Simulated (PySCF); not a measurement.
# C2H4AlBrClN: core binding energies at several levels of theory, part 3 of 4

PySCF 2.14.0. Atoms count from 0.

### Step 6. Core-electron binding energies: HF, X2C

Job settings and geometry (Å):

```
{"job": {"kind": "xps", "xc": "HF"}, "charge": 0, "multiplicity": 1}
C     -1.724836     0.553531     1.275897
C     -0.679408     0.208788     0.343230
N      0.168592    -0.072063    -0.381681
Al     1.755859    -0.645769    -1.466676
Cl     2.490062     1.261707    -2.061945
Br     2.891683    -1.661127     0.247031
H     -2.188794     1.505495     0.981098
H     -2.487082    -0.238529     1.285070
H     -1.292336     0.654026     2.282205
H      1.148752    -1.577840    -2.585701
```

Level: delta-SCF UKS HF, pcX-2 on the ionised atom, pcseg-1 elsewhere, spin-free X2C.

What it wrote:

```text
ground state, core basis on atom 0 (C), 156 functions
  cycle   1  E = -3432.52998031  |g| = 5.62e-01
  cycle   2  E = -3432.61784710  |g| = 3.41e-01
  cycle   3  E = -3432.64211639  |g| = 9.24e-02
  cycle   4  E = -3432.64452619  |g| = 3.41e-02
  cycle   5  E = -3432.64486914  |g| = 4.46e-03
  cycle   6  E = -3432.64487995  |g| = 1.36e-03
  cycle   7  E = -3432.64488067  |g| = 3.43e-04
  E(ground) = -3432.64488067 Eh
hole in C 1s of atom 0
  cycle   1  E = -3421.29777909  |g| = 1.49e+00
  cycle   2  E = -3421.66309868  |g| = 7.07e-01
  cycle   3  E = -3421.82260632  |g| = 1.49e-01
  cycle   4  E = -3421.82977242  |g| = 7.60e-02
  cycle   5  E = -3421.83229252  |g| = 1.60e-02
  cycle   6  E = -3421.83269650  |g| = 9.30e-03
  cycle   7  E = -3421.83290829  |g| = 3.79e-03
  cycle   8  E = -3421.83295047  |g| = 2.58e-03
  cycle   9  E = -3421.83297285  |g| = 2.45e-03
  cycle  10  E = -3421.83301479  |g| = 2.30e-03
  cycle  11  E = -3421.83316562  |g| = 1.62e-03
  cycle  12  E = -3421.83326691  |g| = 7.38e-04
  cycle  13  E = -3421.83326618  |g| = 2.63e-04
  E(ion) = -3421.83326618 Eh   <S^2> = 0.8193   hole on atom = 1.000   binding energy = 294.199 eV
ground state, core basis on atom 1 (C), 156 functions
  cycle   1  E = -3432.65219244  |g| = 3.20e-02
  cycle   2  E = -3432.65232001  |g| = 5.90e-03
  cycle   3  E = -3432.65232598  |g| = 4.18e-03
  cycle   4  E = -3432.65232944  |g| = 6.91e-04
  cycle   5  E = -3432.65232959  |g| = 2.32e-04
  E(ground) = -3432.65232959 Eh
hole in C 1s of atom 1
  cycle   1  E = -3421.26084332  |g| = 1.48e+00
  cycle   2  E = -3421.39785865  |g| = 1.05e+00
  cycle   3  E = -3421.76408246  |g| = 2.78e-01
  cycle   4  E = -3421.79434660  |g| = 8.17e-02
  cycle   5  E = -3421.79841035  |g| = 3.23e-02
  cycle   6  E = -3421.80098479  |g| = 3.05e-02
  cycle   7  E = -3421.80338324  |g| = 3.02e-02
  cycle   8  E = -3421.80497253  |g| = 3.01e-02
  cycle   9  E = -3421.81900070  |g| = 1.83e-02
  cycle  10  E = -3421.81928943  |g| = 5.49e-03
  cycle  11  E = -3421.81943607  |g| = 2.01e-03
  cycle  12  E = -3421.81945699  |g| = 1.49e-03
  cycle  13  E = -3421.81944666  |g| = 7.01e-04
  cycle  14  E = -3421.81944741  |g| = 3.80e-04
  E(ion) = -3421.81944741 Eh   <S^2> = 1.3946   hole on atom = 1.000   binding energy = 294.778 eV
ground state, core basis on atom 2 (N), 156 functions
  cycle   1  E = -3432.66118834  |g| = 3.51e-02
  cycle   2  E = -3432.66130625  |g| = 1.74e-02
  cycle   3  E = -3432.66135866  |g| = 7.51e-03
  cycle   4  E = -3432.66137032  |g| = 3.83e-04
  E(ground) = -3432.66137032 Eh
hole in N 1s of atom 2
  cycle   1  E = -3416.99178351  |g| = 1.84e+00
  cycle   2  E = -3417.29201892  |g| = 1.17e+00
  cycle   3  E = -3417.67357796  |g| = 1.97e-01
  cycle   4  E = -3417.68816217  |g| = 4.94e-02
  cycle   5  E = -3417.68976475  |g| = 2.34e-02
  cycle   6  E = -3417.69118961  |g| = 1.66e-02
  cycle   7  E = -3417.69247978  |g| = 1.01e-02
  cycle   8  E = -3417.69292428  |g| = 3.75e-03
  cycle   9  E = -3417.69295983  |g| = 7.59e-04
  cycle  10  E = -3417.69296091  |g| = 2.87e-04
  E(ion) = -3417.69296091 Eh   <S^2> = 0.8777   hole on atom = 1.000   binding energy = 407.311 eV
ground state, core basis on atom 3 (Al), 167 functions
  cycle   1  E = -3432.69483513  |g| = 6.82e-02
  cycle   2  E = -3432.69513036  |g| = 1.71e-02
  cycle   3  E = -3432.69516304  |g| = 1.20e-02
  cycle   4  E = -3432.69519259  |g| = 1.26e-03
  cycle   5  E = -3432.69519312  |g| = 3.57e-04
  E(ground) = -3432.69519312 Eh
hole in Al 1s of atom 3
  cycle   1  E = -3374.07372807  |g| = 3.96e+00
  cycle   2  E = -3374.93999916  |g| = 9.99e-01
  cycle   3  E = -3375.05583873  |g| = 1.62e-01
  cycle   4  E = -3375.06558460  |g| = 8.38e-02
  cycle   5  E = -3375.06877706  |g| = 1.29e-02
  cycle   6  E = -3375.06888073  |g| = 4.24e-03
  cycle   7  E = -3375.06890688  |g| = 1.43e-03
  cycle   8  E = -3375.06891239  |g| = 6.15e-04
  cycle   9  E = -3375.06891359  |g| = 2.75e-04
  E(ion) = -3375.06891359 Eh   <S^2> = 0.7541   hole on atom = 1.000   binding energy = 1568.091 eV
hole in Al 2p of atom 3
  cycle   1  E = -3429.47256815  |g| = 1.08e+00
  cycle   2  E = -3429.69719911  |g| = 4.12e-01
  cycle   3  E = -3429.74325608  |g| = 9.41e-02
  cycle   4  E = -3429.74707712  |g| = 3.59e-02
  cycle   5  E = -3429.74771642  |g| = 9.48e-03
  cycle   6  E = -3429.74780321  |g| = 4.06e-03
  cycle   7  E = -3429.74784037  |g| = 1.69e-03
  cycle   8  E = -3429.74784868  |g| = 6.43e-04
  cycle   9  E = -3429.74784989  |g| = 2.34e-04
  E(ion) = -3429.74784989 Eh   <S^2> = 0.7584   hole on atom = 1.003   binding energy = 80.201 eV
  2p3/2 = 80.098 eV   2p1/2 = 80.502 eV
ground state, core basis on atom 4 (Cl), 167 functions
  cycle   1  E = -3432.82795400  |g| = 1.15e-01
  cycle   2  E = -3432.82813496  |g| = 9.55e-03
  cycle   3  E = -3432.82814315  |g| = 3.66e-03
  cycle   4  E = -3432.82814546  |g| = 1.64e-03
  cycle   5  E = -3432.82814612  |g| = 3.73e-04
  E(ground) = -3432.82814612 Eh
hole in Cl 1s of atom 4
  cycle   1  E = -3327.66978284  |g| = 5.42e+00
  cycle   2  E = -3328.77901353  |g| = 1.14e+00
  cycle   3  E = -3328.88757744  |g| = 9.76e-02
  cycle   4  E = -3328.88905849  |g| = 1.85e-02
  cycle   5  E = -3328.88916468  |g| = 8.57e-03
  cycle   6  E = -3328.88920010  |g| = 1.85e-03
  cycle   7  E = -3328.88920323  |g| = 5.12e-04
  cycle   8  E = -3328.88920363  |g| = 1.49e-04
  E(ion) = -3328.88920363 Eh   <S^2> = 0.7526   hole on atom = 1.000   binding energy = 2828.323 eV
hole in Cl 2p of atom 4
  cycle   1  E = -3424.85040719  |g| = 1.63e+00
  cycle   2  E = -3425.25862541  |g| = 5.50e-01
  cycle   3  E = -3425.30110524  |g| = 3.07e-02
  cycle   4  E = -3425.30148156  |g| = 1.82e-02
  cycle   5  E = -3425.30162392  |g| = 6.23e-03
  cycle   6  E = -3425.30165706  |g| = 1.93e-03
  cycle   7  E = -3425.30166222  |g| = 5.07e-04
  cycle   8  E = -3425.30166263  |g| = 2.05e-04
  E(ion) = -3425.30166263 Eh   <S^2> = 0.7568   hole on atom = 1.001   binding energy = 204.806 eV
  2p3/2 = 204.259 eV   2p1/2 = 205.865 eV
```

Run time: 31 s. Hardware: 1 thread of Intel Xeon 6975P-C, shared host; peak memory 0.6 GiB.

The holes in one table. −ε is the ground-state orbital energy:

| hole | stands for | environment | ΔSCF (eV; 2p as the shell's mean) | −ε (eV) | ⟨S²⟩ |
| --- | --- | --- | --- | --- | --- |
| C1s on C0 | C0 | methyl carbon α to a nitrile | 294.20 | 308.8 | 0.819 |
| C1s on C1 | C1 | nitrilium-type carbon | 294.78 (doubtful) | 310.0 | 1.395 |
| N1s on N2 | N2 | donor nitrogen of a Lewis adduct | 407.31 (doubtful) | 426.4 | 0.878 |
| Al1s on Al3 | Al3 | aluminium bonded to Br, Cl, N, H | 1568.09 | 1595.2 | 0.754 |
| Al2p on Al3 | Al3 | aluminium bonded to Br, Cl, N, H | 80.23 | 87.7 | 0.758 |
| Cl1s on Cl4 | Cl4 | chlorine bonded to Al | 2828.32 | 2861.5 | 0.753 |
| Cl2p on Cl4 | Cl4 | chlorine bonded to Al | 204.79 | 217.1 | 0.757 |

Doubtful: the ion did not converge, its hole moved, or its ⟨S²⟩ is well above 0.75.

With the spin-orbit splitting: Al3 2p3/2 80.10, 2p1/2 80.50 eV; Cl4 2p3/2 204.26, 2p1/2 205.86 eV. The table gives each 2p level as the mean over the whole 2p shell (two parts 2p3/2, one part 2p1/2), which differs a little from the single hole in the log.

### Step 7. X-ray photoelectron lines: SCAN, X2C

Settings changed since step 6:

```diff
@@ -1,2 +1,2 @@
-{"job": {"kind": "xps", "xc": "HF"}, "charge": 0, "multiplicity": 1}
+{"job": {"kind": "xps", "basis": "pcX-1"}, "charge": 0, "multiplicity": 1}
 C     -1.724836     0.553531     1.275897
```

With the program's defaults for keys left out, this is: delta-SCF UKS SCAN, pcX-1 on the ionised atom, pcseg-1 elsewhere, spin-free X2C.

What it wrote:

```text
ground state, core basis on atom 0 (C), 135 functions
  cycle   1  E = -3436.35161822  |g| = 4.72e-01
  cycle   2  E = -3436.21969229  |g| = 9.00e-01
  cycle   3  E = -3436.39822270  |g| = 2.82e-01
  cycle   4  E = -3436.41708711  |g| = 4.67e-02
  cycle   5  E = -3436.41770192  |g| = 1.26e-02
  cycle   6  E = -3436.41774886  |g| = 2.62e-03
  cycle   7  E = -3436.41775068  |g| = 1.06e-03
  cycle   8  E = -3436.41775325  |g| = 2.54e-04
  E(ground) = -3436.60686962 Eh
hole in C 1s of atom 0
  cycle   1  E = -3425.06734189  |g| = 1.50e+00
  cycle   2  E = -3407.92303156  |g| = 4.36e+00
  cycle   3  E = -3425.21919394  |g| = 8.03e-01
  cycle   4  E = -3425.26446953  |g| = 8.79e-01
  cycle   5  E = -3425.10599241  |g| = 8.32e-01
  cycle   6  E = -3425.60682982  |g| = 1.07e-01
  cycle   7  E = -3425.61157384  |g| = 6.07e-02
  cycle   8  E = -3425.61431835  |g| = 1.51e-02
  cycle   9  E = -3425.61446825  |g| = 5.32e-03
  cycle  10  E = -3425.61449095  |g| = 2.15e-03
  cycle  11  E = -3425.61450016  |g| = 1.08e-03
  cycle  12  E = -3425.61450438  |g| = 8.02e-04
  cycle  13  E = -3425.61450534  |g| = 4.02e-04
  E(ion) = -3425.80252566 Eh   <S^2> = 0.7678   hole on atom = 1.000   binding energy = 294.001 eV
ground state, core basis on atom 1 (C), 135 functions
  cycle   1  E = -3436.41642553  |g| = 5.14e-02
  cycle   2  E = -3436.41535730  |g| = 8.59e-02
  cycle   3  E = -3436.41677032  |g| = 3.16e-02
  cycle   4  E = -3436.41699695  |g| = 4.48e-03
  cycle   5  E = -3436.41700190  |g| = 5.75e-04
  cycle   6  E = -3436.41700332  |g| = 2.01e-04
  E(ground) = -3436.60793986 Eh
hole in C 1s of atom 1
  cycle   1  E = -3425.03660646  |g| = 1.50e+00
  cycle   2  E = -3416.06651110  |g| = 3.27e+00
  cycle   3  E = -3425.04991865  |g| = 9.30e-01
  cycle   4  E = -3425.23566773  |g| = 8.92e-01
  cycle   5  E = -3424.92962541  |g| = 9.22e-01
  cycle   6  E = -3425.55419042  |g| = 2.76e-01
  cycle   7  E = -3425.19913777  |g| = 6.71e-01
  cycle   8  E = -3425.60557903  |g| = 5.96e-02
  cycle   9  E = -3425.60543208  |g| = 5.13e-02
  cycle  10  E = -3425.60770258  |g| = 1.58e-02
  cycle  11  E = -3425.60794199  |g| = 7.04e-03
  cycle  12  E = -3425.60799944  |g| = 4.46e-03
  cycle  13  E = -3425.60802228  |g| = 3.28e-03
  cycle  14  E = -3425.60803866  |g| = 1.41e-03
  cycle  15  E = -3425.60804152  |g| = 6.00e-04
  cycle  16  E = -3425.60804024  |g| = 4.47e-04
  E(ion) = -3425.79589656 Eh   <S^2> = 0.9425   hole on atom = 1.000   binding energy = 294.211 eV
ground state, core basis on atom 2 (N), 135 functions
  cycle   1  E = -3436.42088491  |g| = 7.66e-02
  cycle   2  E = -3436.41263123  |g| = 2.08e-01
  cycle   3  E = -3436.42197801  |g| = 1.16e-02
  cycle   4  E = -3436.42201284  |g| = 4.70e-03
  cycle   5  E = -3436.42201916  |g| = 5.07e-04
  cycle   6  E = -3436.42201593  |g| = 1.36e-04
  E(ground) = -3436.60962531 Eh
hole in N 1s of atom 2
  cycle   1  E = -3420.74744267  |g| = 1.85e+00
  cycle   2  E = -3415.68018657  |g| = 2.79e+00
  cycle   3  E = -3420.69013558  |g| = 1.05e+00
  cycle   4  E = -3421.31849971  |g| = 5.69e-01
  cycle   5  E = -3421.41933691  |g| = 2.76e-01
  cycle   6  E = -3419.70551736  |g| = 1.41e+00
  cycle   7  E = -3421.35069305  |g| = 3.39e-01
  cycle   8  E = -3421.45081844  |g| = 4.46e-02
  cycle   9  E = -3421.45221096  |g| = 2.42e-02
  cycle  10  E = -3421.45270202  |g| = 1.40e-02
  cycle  11  E = -3421.45297171  |g| = 5.38e-03
  cycle  12  E = -3421.45311080  |g| = 4.58e-03
  cycle  13  E = -3421.45323339  |g| = 3.91e-03
  cycle  14  E = -3421.45332497  |g| = 5.77e-03
  cycle  15  E = -3421.45338313  |g| = 2.47e-03
  cycle  16  E = -3421.45338445  |g| = 3.23e-03
  cycle  17  E = -3421.45339128  |g| = 1.59e-03
  cycle  18  E = -3421.45339593  |g| = 1.26e-03
  cycle  19  E = -3421.45339791  |g| = 3.41e-04
  E(ion) = -3421.64004198 Eh   <S^2> = 0.8554   hole on atom = 1.000   binding energy = 407.343 eV
ground state, core basis on atom 3 (Al), 147 functions
  cycle   1  E = -3436.49468052  |g| = 1.61e-01
  cycle   2  E = -3436.49190685  |g| = 1.26e-01
  cycle   3  E = -3436.48951610  |g| = 1.58e-01
  cycle   4  E = -3436.49524615  |g| = 1.19e-02
  cycle   5  E = -3436.49526403  |g| = 1.56e-03
  cycle   6  E = -3436.49526482  |g| = 2.88e-04
  E(ground) = -3436.64710013 Eh
hole in Al 1s of atom 3
  cycle   1  E = -3377.88304859  |g| = 3.97e+00
  cycle   2  E = -3377.71818073  |g| = 2.15e+00
  cycle   3  E = -3377.94664204  |g| = 1.24e+00
  cycle   4  E = -3378.68795292  |g| = 6.62e-01
  cycle   5  E = -3378.84356678  |g| = 2.92e-01
  cycle   6  E = -3378.89215554  |g| = 2.95e-02
  cycle   7  E = -3378.89261831  |g| = 9.22e-03
  cycle   8  E = -3378.89266778  |g| = 3.52e-03
  cycle   9  E = -3378.89267741  |g| = 9.79e-04
  cycle  10  E = -3378.89267593  |g| = 3.54e-04
  E(ion) = -3379.04523603 Eh   <S^2> = 0.7519   hole on atom = 1.000   binding energy = 1567.427 eV
hole in Al 2p of atom 3
  cycle   1  E = -3433.22456780  |g| = 1.08e+00
  cycle   2  E = -3432.90787981  |g| = 1.17e+00
  cycle   3  E = -3433.32129346  |g| = 5.85e-01
  cycle   4  E = -3433.48361594  |g| = 2.37e-01
  cycle   5  E = -3433.50517446  |g| = 9.18e-02
  cycle   6  E = -3433.50996655  |g| = 8.02e-03
  cycle   7  E = -3433.50999895  |g| = 3.94e-03
  cycle   8  E = -3433.51000899  |g| = 1.04e-03
  cycle   9  E = -3433.51001007  |g| = 3.17e-04
  E(ion) = -3433.66653623 Eh   <S^2> = 0.7512   hole on atom = 1.004   binding energy = 81.105 eV
  2p3/2 = 80.805 eV   2p1/2 = 81.272 eV
ground state, core basis on atom 4 (Cl), 147 functions
  cycle   1  E = -3436.59882963  |g| = 3.13e-01
  cycle   2  E = -3436.59872134  |g| = 4.43e-02
  cycle   3  E = -3436.59725063  |g| = 8.84e-02
  cycle   4  E = -3436.59910586  |g| = 1.95e-02
  cycle   5  E = -3436.59919352  |g| = 6.23e-03
  cycle   6  E = -3436.59919714  |g| = 5.45e-04
  cycle   7  E = -3436.59919783  |g| = 1.25e-04
  E(ground) = -3436.77117725 Eh
hole in Cl 1s of atom 4
  cycle   1  E = -3331.44224507  |g| = 5.47e+00
  cycle   2  E = -3332.13224476  |g| = 2.03e+00
  cycle   3  E = -3332.53813916  |g| = 6.00e-01
  cycle   4  E = -3332.57445625  |g| = 4.83e-01
  cycle   5  E = -3332.67815323  |g| = 1.40e-01
  cycle   6  E = -3332.68622604  |g| = 3.04e-02
  cycle   7  E = -3332.68657769  |g| = 1.84e-02
  cycle   8  E = -3332.68681303  |g| = 2.80e-03
  cycle   9  E = -3332.68681985  |g| = 6.22e-04
  cycle  10  E = -3332.68682195  |g| = 1.41e-04
  E(ion) = -3332.86809350 Eh   <S^2> = 0.7520   hole on atom = 1.000   binding energy = 2827.347 eV
hole in Cl 2p of atom 4
  cycle   1  E = -3428.57760247  |g| = 1.70e+00
  cycle   2  E = -3428.72960151  |g| = 1.12e+00
  cycle   3  E = -3429.00498725  |g| = 2.54e-01
  cycle   4  E = -3429.00091042  |g| = 2.85e-01
  cycle   5  E = -3429.03769702  |g| = 5.15e-02
  cycle   6  E = -3429.03917312  |g| = 1.33e-02
  cycle   7  E = -3429.03928835  |g| = 2.94e-03
  cycle   8  E = -3429.03929320  |g| = 7.98e-04
  cycle   9  E = -3429.03929315  |g| = 2.18e-04
  E(ion) = -3429.22177261 Eh   <S^2> = 0.7515   hole on atom = 1.001   binding energy = 205.430 eV
  2p3/2 = 204.844 eV   2p1/2 = 206.486 eV
```

Run time: 22 s. Hardware: 1 thread of Intel Xeon 6975P-C, shared host; peak memory 0.51 GiB.

Binding energies by hole, beside the orbital energy of the ground state; the difference holds orbital relaxation and, for a density functional, its self-interaction error:

| hole | stands for | environment | ΔSCF (eV; 2p as the shell's mean) | −ε (eV) | ⟨S²⟩ |
| --- | --- | --- | --- | --- | --- |
| C1s on C0 | C0 | methyl carbon α to a nitrile | 294.00 | 276.5 | 0.768 |
| C1s on C1 | C1 | nitrilium-type carbon | 294.21 (doubtful) | 277.3 | 0.943 |
| N1s on N2 | N2 | donor nitrogen of a Lewis adduct | 407.34 (doubtful) | 388.3 | 0.855 |
| Al1s on Al3 | Al3 | aluminium bonded to Br, Cl, N, H | 1567.43 | 1518.8 | 0.752 |
| Al2p on Al3 | Al3 | aluminium bonded to Br, Cl, N, H | 80.96 | 71.3 | 0.751 |
| Cl1s on Cl4 | Cl4 | chlorine bonded to Al | 2827.35 | 2762.5 | 0.752 |
| Cl2p on Cl4 | Cl4 | chlorine bonded to Al | 205.39 | 192.3 | 0.752 |

Doubtful: the ion did not converge, its hole moved, or its ⟨S²⟩ is well above 0.75.

With the spin-orbit splitting: Al3 2p3/2 80.80, 2p1/2 81.27 eV; Cl4 2p3/2 204.84, 2p1/2 206.49 eV. The table gives each 2p level as the mean over the whole 2p shell (two parts 2p3/2, one part 2p1/2), which differs a little from the single hole in the log.

(Part 3 of 4 ends here.)
